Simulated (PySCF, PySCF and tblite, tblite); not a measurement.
# C₅H₃F₂OSe−: a path driven as rotation about a bond, and NMR exchange

How fast is rotation about a bond in C₅H₃F₂OSe− (`[O-]c1[se]ccc1C(F)F`), and when do the exchanging lines merge?

Programs: PySCF 2.14.0 with density-fitted response routines of our own, and tblite 0.8.0. All values are computed, except where a source is named. Atoms count from 0 throughout.

## 1. The starting structure

12 atoms, charge -1, multiplicity 1; geometry from: force field or distance geometry start.

Bonds of the start (Å): C1–C5 1.36, C1–Se2 2.04, C3–C4 1.36, C3–H9 1.11, C4–C5 1.34, C4–H10 1.13, C5–C6 1.53, C6–F7 1.38, C6–F8 1.36, C6–H11 1.10, O0–C1 1.39, Se2–C3 1.85.

## 2. GFN2-xTB relaxation, start minimum

The job: settings as JSON, then the geometry in Å.

```
{"job": {"xc": "GFN2-xTB", "basis": "xTB", "kind": "relax"}, "charge": -1, "multiplicity": 1}
O     -1.119000     2.458700     0.038700
C     -0.125200     1.490700    -0.007700
Se     1.888900     1.787000    -0.061200
C      2.138900    -0.047900    -0.088300
C      0.904000    -0.622300    -0.032500
C     -0.203300     0.128300    -0.002600
C     -1.587200    -0.529200     0.041100
F     -1.699100    -1.254400     1.210100
F     -1.788900    -1.324600    -1.045400
H      3.098000    -0.601100    -0.109800
H      0.834800    -1.752400    -0.043200
H     -2.340600     0.266500     0.074700
```

Command:

```
> OMP_NUM_THREADS=1 python ens_run.py task.json out
```

One launch serves the whole session.

What it wrote:

```text
step      E/eV     max force
  0    -792.81552    7.000
  1    -793.68765    3.126
  2    -793.80787    1.292
  3    -793.86335    0.759
  4    -793.89762    0.594
  5    -793.93212    0.455
  6    -793.94771    0.396
  7    -793.96185    0.312
  8    -793.96813    0.202
  9    -793.97265    0.146
 10    -793.97542    0.130
 11    -793.97696    0.106
 12    -793.97777    0.073
 13    -793.97832    0.067
 14    -793.97877    0.071
 15    -793.97923    0.077
 16    -793.97975    0.075
 17    -793.98037    0.080
 18    -793.98105    0.093
 19    -793.98164    0.078
 20    -793.98208    0.051
 21    -793.98239    0.045
 22    -793.98264    0.044
 23    -793.98280    0.030
 24    -793.98289    0.023
 25    -793.98294    0.020
 26    -793.98297    0.013
 27    -793.98298    0.013
 28    -793.98300    0.012
 29    -793.98300    0.008
 30    -793.98301    0.008
 31    -793.98301    0.006
 32    -793.98302    0.006
 33    -793.98302    0.004
 34    -793.98302    0.004
 35    -793.98302    0.004
 36    -793.98302    0.005
 37    -793.98303    0.006
 38    -793.98303    0.009
 39    -793.98304    0.009
 40    -793.98305    0.007
 41    -793.98305    0.005
 42    -793.98306    0.004
 43    -793.98306    0.005
 44    -793.98306    0.005
 45    -793.98306    0.004
 46    -793.98307    0.005
 47    -793.98307    0.005
 48    -793.98307    0.005
 49    -793.98307    0.004
 50    -793.98307    0.003
```

The energy fell by 1.168 eV, and the atoms moved 0.10 Å (root mean square).

## 3. Relaxed scan, rotation

The job: settings as JSON, then the geometry in Å.

```
{"job": {"xc": "GFN2-xTB", "basis": "xTB", "coordinate": [["t", [4, 5, 6, 7], 0.16666666666666666], ["t", [4, 5, 6, 8], 0.16666666666666666], ["t", [4, 5, 6, 11], 0.16666666666666666], ["t", [1, 5, 6, 7], 0.16666666666666666], ["t", [1, 5, 6, 8], 0.16666666666666666], ["t", [1, 5, 6, 11], 0.16666666666666666]], "kind": "drive"}, "charge": -1, "multiplicity": 1}
O     -0.921575     2.375494     0.025403
C     -0.113610     1.464544    -0.002326
Se     1.878307     1.846547    -0.080961
C      2.113284    -0.027904    -0.081918
C      0.946145    -0.697151    -0.034192
C     -0.239546     0.084302     0.007579
C     -1.591815    -0.487840     0.058545
F     -1.815694    -1.305756     1.153151
F     -1.886199    -1.327100    -1.002240
H      3.104823    -0.442655    -0.117733
H      0.892088    -1.776262    -0.027776
H     -2.365009     0.293096     0.076440
```

What it wrote:

```text
point  coordinate     E/eV
  0    -14.800     -793.96844
  1      0.000     -793.92950
  2     14.900     -793.87374
  3     29.900     -793.81483
  4     45.100     -793.76512
  5     60.300     -793.73535
  6     75.500     -793.72567
  7     90.600     -793.73422
  8    105.700     -793.75685
  9    120.700     -793.78225
 10    135.600     -793.80128
 11    150.400     -793.80789
```

The highest point is number 6, 5.6 kcal/mol above the first.

## 4. Nudged elastic band, leg 1

The job: settings as JSON, then the geometry in Å.

```
{"job": {"xc": "GFN2-xTB", "basis": "xTB", "kind": "neb"}, "charge": -1, "multiplicity": 1}
O     -0.921575     2.375494     0.025403
C     -0.113610     1.464544    -0.002326
Se     1.878307     1.846547    -0.080961
C      2.113284    -0.027904    -0.081918
C      0.946145    -0.697151    -0.034192
C     -0.239546     0.084302     0.007579
C     -1.591815    -0.487840     0.058545
F     -1.815694    -1.305756     1.153151
F     -1.886199    -1.327100    -1.002240
H      3.104823    -0.442655    -0.117733
H      0.892088    -1.776262    -0.027776
H     -2.365009     0.293096     0.076440
```

What it wrote:

```text
image   E - E0 / eV
  0       0.0000
  1       0.0614
  2       0.1814
  3       0.2526
  4       0.2433
  5       0.1963
  6       0.1748
```

The highest point is number 3, 5.8 kcal/mol above the first.

## 5. Saddle search, leg 1

The job: settings as JSON, then the geometry in Å.

```
{"job": {"xc": "GFN2-xTB", "basis": "xTB", "kind": "saddle"}, "charge": -1, "multiplicity": 1}
O     -0.838956     2.303347     0.782400
C     -0.090742     1.409913     0.447435
Se     1.934516     1.785853     0.334937
C      2.101172     0.005187    -0.267820
C      0.918089    -0.636481    -0.328017
C     -0.237369     0.091860     0.065023
C     -1.587758    -0.531087    -0.012906
F     -2.497300    -0.003058     0.848163
F     -1.549973    -1.872774     0.308563
H      3.069859    -0.394784    -0.508810
H      0.831933    -1.665887    -0.647820
H     -2.053473    -0.492089    -1.021147
```

What it wrote:

```text
step      E/eV     max force
  0    -793.73046   0.0390
  1    -793.72651   0.1410
  2    -793.72931   0.0325
  3    -793.72717   0.0680
  4    -793.72846   0.0169
  5    -793.72736   0.0235
  6    -793.72658   0.0168
  7    -793.72590   0.0492
  8    -793.72628   0.0065
  9    -793.72600   0.0158
 10    -793.72589   0.0185
 11    -793.72591   0.0000
lowest wavenumbers (cm-1): -44.6 93.9 144.8 189.0 242.8 306.0
```

Point group C1; 1 imaginary mode, 45i cm⁻¹, carried by F7, F8, O0. Steps downhill from it reached both ends.

## 6. Shieldings, start: PBE/pcSseg-1

The job: settings as JSON, then the geometry in Å.

```
{"job": {"kind": "nmr", "xc": "PBE", "basis": "pcSseg-1", "pop": false}, "charge": -1, "multiplicity": 1}
O     -0.921575     2.375494     0.025403
C     -0.113610     1.464544    -0.002326
Se     1.878307     1.846547    -0.080961
C      2.113284    -0.027904    -0.081918
C      0.946145    -0.697151    -0.034192
C     -0.239546     0.084302     0.007579
C     -1.591815    -0.487840     0.058545
F     -1.815694    -1.305756     1.153151
F     -1.886199    -1.327100    -1.002240
H      3.104823    -0.442655    -0.117733
H      0.892088    -1.776262    -0.027776
H     -2.365009     0.293096     0.076440
```

What it wrote:

```text
coarse grid: 56432 points
cycle   1  E = -2867.4391313696  dE =  4.099e-01  |g| = 1.414e+00  |ddm| = 3.833e+00
cycle   2  E = -2865.1510767825  dE =  2.288e+00  |g| = 3.171e+00  |ddm| = 5.373e+00
cycle   3  E = -2867.4475048216  dE = -2.296e+00  |g| = 1.063e+00  |ddm| = 5.262e+00
cycle   4  E = -2867.6902623321  dE = -2.428e-01  |g| = 3.193e-01  |ddm| = 1.380e+00
cycle   5  E = -2867.6837160144  dE =  6.546e-03  |g| = 3.312e-01  |ddm| = 6.724e-01
cycle   6  E = -2867.7130860983  dE = -2.937e-02  |g| = 1.019e-01  |ddm| = 4.792e-01
cycle   7  E = -2867.7157778821  dE = -2.692e-03  |g| = 3.279e-02  |ddm| = 1.549e-01
cycle   8  E = -2867.7160848027  dE = -3.069e-04  |g| = 1.211e-02  |ddm| = 5.697e-02
cycle   9  E = -2867.7161137363  dE = -2.893e-05  |g| = 2.630e-03  |ddm| = 1.100e-02
cycle  10  E = -2867.7161152441  dE = -1.508e-06  |g| = 8.981e-04  |ddm| = 3.797e-03
final grid: 119648 points
cycle  11  E = -2867.7161544517  dE =  6.298e-07  |g| = 1.884e-03  |ddm| = 3.665e-03
cycle  12  E = -2867.7161503358  dE =  4.116e-06  |g| = 4.448e-03  |ddm| = 6.391e-03
cycle  13  E = -2867.7161552018  dE = -4.866e-06  |g| = 7.530e-04  |ddm| = 5.048e-03
cycle  14  E = -2867.7161553043  dE = -1.025e-07  |g| = 1.476e-04  |ddm| = 8.849e-04
cycle  15  E = -2867.7161553090  dE = -4.727e-09  |g| = 3.349e-05  |ddm| = 1.729e-04
cycle  16  E = -2867.7161553093  dE = -2.874e-10  |g| = 1.077e-05  |ddm| = 4.979e-05
converged SCF energy = -2867.7161553093

GIAO shielding tensors (ppm)
atom      isotropic    diamagn.    paramagn.     s11        s22        s33       span
  0 O      -38.787     401.205    -439.992   -303.189    -35.064    221.891    525.080
  1 C       -8.957     243.334    -252.291    -53.279      3.868     22.541     75.820
  2 Se    1240.721    3000.643   -1759.922    796.112   1442.258   1483.794    687.682
  3 C       77.528     253.206    -175.677     -6.842    109.490    129.937    136.779
  4 C       59.611     245.182    -185.571    -26.401     61.002    144.232    170.632
  5 C       86.368     261.753    -175.386     57.776     72.870    128.457     70.682
  6 C       53.511     235.616    -182.104     28.373     62.475     69.685     41.312
  7 F      269.363     475.045    -205.682    144.834    322.525    340.730    195.897
  8 F      270.042     475.050    -205.008    145.552    323.087    341.486    195.934
  9 H       26.457      31.418      -4.961     23.272     26.449     29.651      6.379
 10 H       25.332      31.044      -5.711     23.065     24.663     28.268      5.203
 11 H       24.781      28.356      -3.575     22.991     24.311     27.041      4.050
```

Wall time 35 s (1 thread of Arm Neoverse V2, shared host); peak memory 0.72 GiB.

In short: HOMO 0.20 eV, LUMO 3.74 eV.

## 7. Shieldings, saddle of leg 1: PBE/pcSseg-1

The job: settings as JSON, then the geometry in Å.

```
{"job": {"kind": "nmr", "xc": "PBE", "basis": "pcSseg-1", "pop": false}, "charge": -1, "multiplicity": 1}
O     -0.817152     2.288183     0.887385
C     -0.083486     1.403276     0.504064
Se     1.945049     1.775928     0.355281
C      2.093307     0.010857    -0.291644
C      0.906058    -0.621060    -0.353382
C     -0.241272     0.101268     0.074647
C     -1.581196    -0.538724    -0.018318
F     -2.559328     0.080467     0.686389
F     -1.568443    -1.833983     0.475067
H      3.056025    -0.384569    -0.562840
H      0.809402    -1.641473    -0.698376
H     -1.958963    -0.640169    -1.058272
```

What it wrote:

```text
coarse grid: 56432 points
cycle   1  E = -2867.4256289074  dE =  4.292e-01  |g| = 1.412e+00  |ddm| = 3.847e+00
cycle   2  E = -2865.0051430306  dE =  2.420e+00  |g| = 3.213e+00  |ddm| = 5.763e+00
cycle   3  E = -2867.4394141408  dE = -2.434e+00  |g| = 1.060e+00  |ddm| = 5.622e+00
cycle   4  E = -2867.6790703277  dE = -2.397e-01  |g| = 3.226e-01  |ddm| = 1.385e+00
cycle   5  E = -2867.6675382642  dE =  1.153e-02  |g| = 3.575e-01  |ddm| = 7.104e-01
cycle   6  E = -2867.7022055539  dE = -3.467e-02  |g| = 1.077e-01  |ddm| = 5.283e-01
cycle   7  E = -2867.7051139528  dE = -2.908e-03  |g| = 3.479e-02  |ddm| = 1.719e-01
cycle   8  E = -2867.7054730387  dE = -3.591e-04  |g| = 1.373e-02  |ddm| = 6.622e-02
cycle   9  E = -2867.7055079068  dE = -3.487e-05  |g| = 3.017e-03  |ddm| = 1.208e-02
cycle  10  E = -2867.7055097625  dE = -1.856e-06  |g| = 1.202e-03  |ddm| = 4.629e-03
final grid: 119648 points
cycle  11  E = -2867.7054607730  dE =  2.775e-06  |g| = 3.609e-03  |ddm| = 6.339e-03
cycle  12  E = -2867.7054271167  dE =  3.366e-05  |g| = 1.233e-02  |ddm| = 1.971e-02
cycle  13  E = -2867.7054636554  dE = -3.654e-05  |g| = 1.190e-03  |ddm| = 1.562e-02
cycle  14  E = -2867.7054639529  dE = -2.975e-07  |g| = 2.126e-04  |ddm| = 1.224e-03
cycle  15  E = -2867.7054639643  dE = -1.144e-08  |g| = 4.486e-05  |ddm| = 2.673e-04
cycle  16  E = -2867.7054639648  dE = -4.356e-10  |g| = 1.379e-05  |ddm| = 5.986e-05
converged SCF energy = -2867.7054639648

GIAO shielding tensors (ppm)
atom      isotropic    diamagn.    paramagn.     s11        s22        s33       span
  0 O      -62.646     399.839    -462.485   -340.033    -33.789    185.885    525.917
  1 C       -4.917     241.603    -246.520    -51.074     -0.666     36.987     88.060
  2 Se    1208.832    3001.299   -1792.467    727.926   1422.353   1476.217    748.291
  3 C       75.752     252.878    -177.125    -11.967    107.723    131.501    143.468
  4 C       60.267     246.110    -185.843    -24.447     67.211    138.036    162.483
  5 C       91.300     264.119    -172.819     68.891     80.155    124.855     55.964
  6 C       51.052     234.117    -183.066     25.011     57.706     70.438     45.427
  7 F      303.119     469.601    -166.482    206.225    323.226    379.908    173.683
  8 F      261.194     475.261    -214.067    153.897    302.691    326.994    173.097
  9 H       26.461      31.468      -5.008     23.550     26.309     29.523      5.973
 10 H       25.896      31.356      -5.460     23.632     25.171     28.885      5.253
 11 H       24.027      27.121      -3.093     22.079     22.707     27.296      5.217
```

It took 40 s on 1 thread of Arm Neoverse V2, shared host; peak memory 0.76 GiB.

This run: HOMO 0.34 eV, LUMO 3.79 eV.

Orbitals, density, ELF and potential are computed afterwards from the orbital file.

Frontier orbitals at PBE/pcSseg-1, with the share of their density that lies nearest to each atom:

```
orbital  energy (eV)                                    lies on
   HOMO         0.34  O0 22 %; C3, C5 about 20 % each; Se2 13 %
   LUMO         3.79                 Se2 46 %; C1 19 %; C3 10 %
```

ELF in a plane through or near 10 of the atoms.

Ten even steps from '0' (0.00) to '9' (1.00):
```
0000000000000000000000000000
0000000000000000000000000000
0000000000000121000000000000
0000001211001677531000000000
0000146664101787874000000000
0001368866411642884000000000
0002478264466377650011000000
0001356275376314102775200000
0000124423424886104888410000
0000002687313363865788510000
0000278751856937812433200000
0004999966733632334300000000
0003899953567720134310000000
0000277400799950245430000000
0000000000799950012200000000
0000000000379720000000000000
0000000000000000000000000000
0000000000000000000000000000
0000000000000000000000000000
0000000000000000000000000000
```
The map spans 11.2 Å across and 10.3 Å up, centred on the molecule. Atoms in the plane (x, y in Å): O0 (0.5, 2.5), C1 (-0.1, 1.5), Se2 (-2.1, 1.6), C3 (-2.1, -0.3), C4 (-0.8, -0.8), C5 (0.2, 0.1), C6 (1.6, -0.3), F7 (2.6, 0.6), H9 (-3.0, -0.9), H10 (-0.6, -1.9).

On the surface of density 0.002 e/bohr³ the electrostatic potential runs from -5.52 V near O0 to -2.60 V near H11.

[end of part 1 of 2]
